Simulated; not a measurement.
# LaF: from a guess to a relaxed structure, part 2 of 2

Aim: relax a trial structure of LaF and see where it ends.

DFT PBE, scalar-relativistic, plane waves, PAW. The steps go on from the part before.

### 4 Changing settings: ecutwfc 51.4 Ry, occupations.method cold, occupations.width 0.15

input.yaml reads:

```yaml
crystal:
  lattice:
    - [3.4676812732, -3.2e-09, 0.0]
    - [-1.7338406339, 3.0031000764, 0.0]
    - [0.0, 0.0, 3.9449035401]
  atoms:
    - { symbol: La, position: [0.3333333333, 0.6666666667, 0.5] }
    - { symbol: F, position: [0.0, 0.0, 0.0] }
basis:
  ecutwfc: "51.4 Ry"
kpoints:
  mp_grid: { grid: [24, 24, 12] }
hamiltonian:
  xc: pbe
scf:
  occupations: { method: cold, width: 0.15 }
output:
  forces: true
  eigenvalues: true
  stress: true
```

On the command line:

```sh
$ dft run input.yaml --threads 1 --pin off --max-ram 2560MiB --backend cpu --events-out ev --progress --plain --runs-dir out
```

Output, cut to the lines that bear on the results:

```text
Warning: RAYON_NUM_THREADS=1 ignored (pool sized by the plan → 1); use --threads N
[...]
Pseudopotentials: kind: paw
Pseudopotential: La, paw, valence charge 11, recommended cutoff 420 eV (normal), La.paw
Pseudopotential: F, paw, valence charge 7, recommended cutoff 420 eV (normal), F.paw
Functional definition: PBE
[...]
Crystal: 2 atoms, lattice volume = 41.081 Å³
Basis set: ecut = 699.3326265218916 eV, 1763 PW (Γ), exchange–correlation on 60×60×72 points (8 copies of the dense FFT grid, shifted against one another)
Bands: 13, of which v1, the nominal top of the filled ones, is band 9 counted from 1 (8 counted from 0)
Symmetry: 12 space group operations
Space group: P-6m2 (ITA 187), of the structure as read, at distance tolerance 3.5e-5 Å
k-points: 427 of 6912 (time reversal used)
[...]
SCF converged after 7 iterations
Stability not checked: this state was not tested for a lower state beside it, because cold or Methfessel-Paxton smearing, or corrected tetrahedra, fill the levels in a way that the test cannot read (fill_not_monotonic; see scf.lower_state_search)
Free energy (F): -7060.023128 eV
[...]
E sigma→0 (E₀):  -7060.022488 eV
Entropy (-TS):   -0.001921 eV (-0.961 meV/atom)
Fermi energy:    12.540471 eV
[...]
--- Forces (eV/Å), atoms counted from 1 ---
  atom   1  La     0.00000000     0.00000000     0.00000000
  atom   2  F      0.00000000     0.00000000     0.00000000
[...]
--- Stress (GPa, compression-positive) ---
       -0.004764      -0.000000      -0.000000
       -0.000000      -0.004764       0.000000
       -0.000000       0.000000       0.031987
  P = ⅓ Tr σ = 0.0075 GPa (0.075 kbar)
--- Band table (eV; the first three rows and the last of 427) ---
  k-point 0: bands = ["-21.0512", "-13.1966", "-4.8395", "-3.6305", "-3.6305", "5.4640", "5.4781", "5.4781", "10.5062", "11.7201", "13.4717", "13.9200", "13.9686"]
[...]
```

Run time: 21 s. Hardware: 1 thread of Intel Xeon 6975P-C (Granite Rapids), shared host; peak memory 0.86 GiB.

| run | ending | energy change | pressure (GPa) | gap (eV) | force (eV/Å) | cycles | time |
| --- | --- | --- | --- | --- | --- | --- | --- |
| step 3 | converged | 0 | 0.0 | 0.00 | 0.00 | - | 3.7 min |
| variant | converged | -3.3 meV/atom (σ→0) | 0.0 | 0.00 | 0.00 | 7 | 21 s |

Changing the cutoff and smearing moves the energy by -3.3 meV/atom (σ→0 values). More than one kind of setting changed, and this run alone doesn't tell their shares apart.

### 5 Second relaxation, mesh chosen anew

input.yaml reads:

```yaml
crystal:
  lattice:
    - [3.4676812732, -3.2e-09, 0.0]
    - [-1.7338406339, 3.0031000764, 0.0]
    - [0.0, 0.0, 3.9449035401]
  atoms:
    - { symbol: La, position: [0.3333333333, 0.6666666667, 0.5] }
    - { symbol: F, position: [0.0, 0.0, 0.0] }
basis:
  ecutwfc: 420
kpoints:
  mp_grid: { grid: [18, 18, 14] }
hamiltonian:
  xc: pbe
scf:
  occupations: { method: gaussian, width: 0.1 }
output:
  forces: true
  stress: true
  eigenvalues: true
  write_density: true
  write_potential: true
  elf: true
  volumetric_format: npy
relax:
  adjacent_minimum: "off"
  f_tol: 0.01
  max_steps: 80
  cell: { stress_tol: 0.05 }
```

On the command line:

```sh
$ dft run input.yaml --threads 1 --pin off --max-ram 2560MiB --backend cpu --events-out ev --progress --plain --runs-dir out
```

Output, cut to the lines that bear on the results:

```text
Warning: RAYON_NUM_THREADS=1 ignored (pool sized by the plan → 1); use --threads N
[...]
Pseudopotentials: kind: paw
Pseudopotential: La, paw, valence charge 11, recommended cutoff 420 eV (normal), La.paw
Pseudopotential: F, paw, valence charge 7, recommended cutoff 420 eV (normal), F.paw
Functional definition: PBE
[...]
Crystal: 2 atoms, lattice volume = 41.081 Å³
Basis set: ecut = 420 eV, 799 PW (Γ), exchange–correlation on 48×48×54 points (8 copies of the dense FFT grid, shifted against one another)
Bands: 13, of which v1, the nominal top of the filled ones, is band 9 counted from 1 (8 counted from 0)
Symmetry: 12 space group operations
Space group: P-6m2 (ITA 187), of the structure as read, at distance tolerance 3.5e-5 Å
k-points: 296 of 4536 (time reversal used)
[...]
  atom   2  F      0.00000000     0.00000000     0.00000000
[...]
--- Stress (GPa, compression-positive) ---
       -0.039780       0.000000      -0.000000
       -0.000000      -0.039780       0.000000
       -0.000000       0.000000       0.029754
  P = ⅓ Tr σ = -0.0166 GPa (-0.166 kbar)
--- Band table (eV; the first three rows and the last of 296) ---
  k-point 0: bands = ["-21.0510", "-13.1974", "-4.8390", "-3.6303", "-3.6303", "5.4644", "5.4779", "5.4779", "10.5075", "11.7218", "13.4715", "13.9205", "13.9689"]
[...]
--- Relaxed structure (1 steps of the walk, 1 accepted, 1 SCFs on fresh bases) ---
  F+E_penalty+E_count = -7060.02114363 eV   max|allowed force component| = 3.701e-17 eV/Å   (the final SCF, on the basis selected at the relaxed cell)
  cell:  # Å, volume = 41.0814 Å³
    - [3.4676812731891653, -3.158845703392696e-9, 0.0]
    - [-1.733840633858942, 3.003100076388806, 0.0]
    - [0.0, 0.0, 3.9449035401]
  atoms:
    - { symbol: La, position: [0.33333333333333337, 0.6666666666666667, 0.5] }
    - { symbol: F, position: [-1.5407439555097887e-33, -2.7755575615628914e-17, 0.0] }
```

It took 19 s on 1 thread of Intel Xeon 6975P-C (Granite Rapids), shared host; peak memory 0.53 GiB.

Step by step:

| step | E - E(step 1) (eV/cell) | largest force component (eV/Å) | pressure (GPa) | volume (Å³) |
| --- | --- | --- | --- | --- |
| 1 | 0.0000 | 0.0000 | -0.02 | 41.08 |
| 2 | 0.0000 | 0.0000 | -0.02 | 41.08 |

Step 1 is the start. Step 2 repeats the geometry before it on a plane-wave basis chosen anew for that cell, so its energy need not be comparable with the rows above.

|  | before | after | change |
| --- | --- | --- | --- |
| a (Å) | 3.468 | 3.468 | 0.0 % |
| b (Å) | 3.468 | 3.468 | 0.0 % |
| c (Å) | 3.945 | 3.945 | 0.0 % |
| volume (Å³/atom) | 20.54 | 20.54 | 0.0 % |
| shortest distance (Å) | 2.810 | 2.810 | 0.0 % |
| space group (0.01 Å) | P-6m2 | P-6m2 | same |

The run keeps the 12 symmetry operations of the start, so it could not have lowered the symmetry.

Density in a lattice plane of the grid's cell (edges 3.47 and 3.94 Å, at 0.667 of the third edge), which holds La.

Ten even steps from '0' (0.05 e/Å³) to '9' (1.75 e/Å³):
```
0000000000000000000000
0000000000000000000000
0000000000000000000000
0000111221100000000000
0011234444321000000000
0123567887643110000000
1235799999875311000000
1357999999986421000001
2468988888998532100001
2478988778898642100011
2468988888998532100001
1357999999986421000001
1235799999875311000000
0123567887643110000000
0011234444321000000000
0000111221100000000000
0000000000000000000000
0000000000000000000000
0000000000000000000000
0000000000000000001100
```
Columns run along the first of these edges and rows up along the second, over one cell in 22 and 20 even steps from the bottom left corner. Atoms in the plane (fractional): La at (0.33, 0.50).

ELF in the same plane.

Values, 12 rows by 10 columns:
```
0.17 0.05 0.05 0.10 0.08 0.04 0.07 0.23 0.36 0.34
0.05 0.06 0.27 0.50 0.46 0.17 0.05 0.07 0.14 0.13
0.05 0.31 0.75 0.88 0.86 0.65 0.17 0.05 0.05 0.05
0.23 0.67 0.83 0.83 0.84 0.82 0.53 0.17 0.11 0.11
0.49 0.79 0.66 0.31 0.39 0.77 0.74 0.36 0.21 0.22
0.60 0.81 0.45 0.02 0.07 0.69 0.79 0.46 0.26 0.28
0.49 0.79 0.66 0.31 0.39 0.77 0.74 0.36 0.21 0.22
0.23 0.67 0.83 0.83 0.84 0.82 0.53 0.17 0.11 0.11
0.05 0.31 0.75 0.88 0.86 0.65 0.17 0.05 0.05 0.05
0.05 0.06 0.27 0.50 0.46 0.17 0.05 0.07 0.14 0.13
0.17 0.05 0.05 0.10 0.08 0.04 0.07 0.23 0.36 0.34
0.27 0.08 0.04 0.04 0.04 0.04 0.13 0.34 0.47 0.45
```
Columns run along the first of these edges and rows up along the second, over one cell in 10 and 12 even steps from the bottom left corner. Atoms in the plane (fractional): La at (0.33, 0.50).

Both are smooth fields of the valence electrons: close to the nuclei they are not physical.

Outside the cores ELF peaks at 0.82 in the shell around F, 0.5 Å from F; 0.76 between the atoms, 2.0 Å from La.

### 6 Outcome

This closing draws on all 2 parts. Changes of volume or cell count from the first structure of part 1.

| quantity | value |
| --- | --- |
| symmetry at the end (tolerance 0.05 Å) | space group P-6m2 (No. 187) |
| conventional cell | a = 3.468 Å, b = 3.468 Å, c = 3.945 Å, α = 90.00°, β = 90.00°, γ = 120.00° |
| volume | 20.54 Å³/atom |
| energy over the elements (uncorrected; H, N, O, F and Cl as molecules) | -2.16 eV/atom |
| gap on the mesh | none (metal) |

In words: The space group P-6m2 (No. 187) is kept, and the volume per atom shrinks by 8.0 % from the first guess. It lies below the elements, which doesn't yet make it stable: competing phases were not computed in this session. No finished test with a distortion of lower symmetry is shown, so the end may be a saddle point. The runs treat La without spin-orbit coupling.
